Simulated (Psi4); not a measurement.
# [H2]+ (SMILES [H][H+]): U-wB97M-V/cc-pVTZ-F12 (sweep point 2)

What is the vertical electron affinity of [H2]+ at U-wB97M-V/cc-pVTZ-F12 (sweep point 2)? 

Program for the calculation: Psi4 1.11.

## (1) The molecule

[H2]+: 2 atoms, total charge +1, spin state doublet. SMILES: `[H][H+]`. The shape is that of a GFN2-xTB optimisation.

## (2) The energy at U-wB97M-V/cc-pVTZ-F12 (sweep point 2)

job.in reads:

```
memory 1600 MB

molecule geom {
  1 2
  H      0.000000     0.000000     0.000000
  H      0.000000     0.000000     1.026910
  symmetry c1
}

set basis cc-pVTZ-F12
set reference uks
set puream true
set scf_type pk
set dft_radial_points 99
set dft_spherical_points 590
set maxiter 100

e_tot = energy('wb97m-v')
print_variables()
```

On the command line:

```sh
$ psi4 job.in job.out -n 1
```

job.out:

```text
[...]
  Running in c1 symmetry.
[...]
  Nuclear repulsion =    0.515310212842411
[...]
  Multiplicity = 2
[...]
  Nalpha       = 1
  Nbeta        = 0
[...]
    Number of basis functions: 36
[...]
   @UKS iter   1:    -0.56835107657736    3.24932e-01   4.30515e-03 ADIIS/DIIS
[...]
   @UKS iter   5:    -0.59232356109257   -5.08208e-08   4.39773e-07 DIIS
[...]
   @S^2 Observed:                7.500000000E-01
[...]
    Orbital Energies [Eh]
    ---------------------
    Alpha Occupied:
       1A     -1.012851
    Alpha Virtual:
       2A     -0.347292     3A     -0.089677     4A     -0.065850
       5A     -0.065850     6A      0.001305     7A      0.178983
       8A      0.192138     9A      0.192138    10A      0.406131
      11A      0.800586    12A      0.824168    13A      0.824168
      14A      0.869340    15A      0.869340    16A      1.042229
      17A      1.075727    18A      1.199584    19A      1.199584
      20A      1.268318    21A      1.268318    22A      1.313204
      23A      1.313205    24A      1.387026    25A      1.899676
[...]
  @UKS Final Energy:    -0.59232356109257
   => Energetics <=
    Nuclear Repulsion Energy =              0.5153102128424109
    One-Electron Energy =                  -1.1146049497273678
    Two-Electron Energy =                   0.1549848581937854
    DFT Exchange-Correlation Energy =      -0.1526022824987689
    Empirical Dispersion Energy =           0.0000000000000000
    VV10 Nonlocal Energy =                  0.0045886000973734
    Total Energy =                         -0.5923235610925671
[...]
 Multipole Moments:
 ------------------------------------------------------------------------------------
     Multipole            Electronic (a.u.)      Nuclear  (a.u.)        Total (a.u.)
 ------------------------------------------------------------------------------------
 L = 1.  Multiply by 2.5417464519 to convert [e a0] to [Debye]
 Dipole X            :         -0.0000000            0.0000000           -0.0000000
 Dipole Y            :          0.0000000            0.0000000            0.0000000
 Dipole Z            :         -0.0000000            0.0000000           -0.0000000
 Magnitude           :                                                    0.0000000
[...]
```

Run time: 6.9 s. Hardware: 1 thread of Intel Xeon Platinum 8488C (Sapphire Rapids), shared host; peak memory 0.52 GiB.

## (3) Singlet neutral H2, same level

input.dat reads:

```
memory 1600 MB

molecule geom {
  0 1
  H      0.000000     0.000000     0.000000
  H      0.000000     0.000000     1.026910
  symmetry c1
}

set globals {
  basis cc-pVTZ-F12
  puream true
  scf_type pk
  dft_radial_points 99
  dft_spherical_points 590
}

energy('wb97m-v')
```

On the command line:

```sh
$ psi4 -i input.dat -o output.dat -n 1
```

output.dat:

```text
[...]
  Running in c1 symmetry.
[...]
  Nuclear repulsion =    0.515310212842411
[...]
  Multiplicity = 1
[...]
  Nalpha       = 1
  Nbeta        = 1
[...]
    Number of basis functions: 36
[...]
   @RKS iter   1:    -1.12869203583217   -2.35409e-01   8.42679e-04 DIIS/ADIIS
[...]
   @RKS iter   4:    -1.12935310333127   -1.34969e-07   5.46167e-07 DIIS
[...]
    Orbital Energies [Eh]
    ---------------------
    Doubly Occupied:
       1A     -0.478589
    Virtual:
       2A      0.065662     3A      0.217375     4A      0.304630
       5A      0.304767     6A      0.304767     7A      0.509937
       8A      0.513741     9A      0.513741    10A      0.717142
      11A      1.247823    12A      1.299080    13A      1.299080
      14A      1.320521    15A      1.320521    16A      1.476482
      17A      1.519855    18A      1.611911    19A      1.611911
      20A      1.672673    21A      1.672673    22A      1.712949
      23A      1.712950    24A      1.751375    25A      2.324482
[...]
  @RKS Final Energy:    -1.12935310333127
   => Energetics <=
    Nuclear Repulsion Energy =              0.5153102128424109
    One-Electron Energy =                  -2.1825667133306075
    Two-Electron Energy =                   0.8134426493744552
    DFT Exchange-Correlation Energy =      -0.2843501509572778
    Empirical Dispersion Energy =           0.0000000000000000
    VV10 Nonlocal Energy =                  0.0088108987397463
    Total Energy =                         -1.1293531033312729
[...]
 Multipole Moments:
 ------------------------------------------------------------------------------------
     Multipole            Electronic (a.u.)      Nuclear  (a.u.)        Total (a.u.)
 ------------------------------------------------------------------------------------
 L = 1.  Multiply by 2.5417464519 to convert [e a0] to [Debye]
 Dipole X            :          0.0000000            0.0000000            0.0000000
 Dipole Y            :          0.0000000            0.0000000            0.0000000
 Dipole Z            :          0.0000000            0.0000000            0.0000000
 Magnitude           :                                                    0.0000000
[...]
```

Run time: 5.7 s. Hardware: 1 thread of Intel Xeon Platinum 8488C (Sapphire Rapids), shared host; peak memory 0.51 GiB.

## (4) What came out

Level: U-wB97M-V/cc-pVTZ-F12 (sweep point 2).

| quantity | value |
| --- | --- |
| doublet [H2]+: total energy | -0.59232 Eh |
| doublet [H2]+: HOMO energy (highest over α and β) | -27.56 eV |
| doublet [H2]+: ⟨S²⟩ | 0.750 |
| singlet neutral H2: total energy | -1.12935 Eh |
| singlet neutral H2: dipole moment | 0.00 D |
| singlet neutral H2: HOMO energy | -13.02 eV |
| singlet neutral H2: LUMO energy | 1.79 eV |
| singlet neutral H2: HOMO–LUMO gap | 14.81 eV |
| vertical electron affinity (to the singlet neutral) | 14.613 eV |

What this shows: At fixed nuclei the extra electron is bound by 14.61 eV (337 kcal/mol).
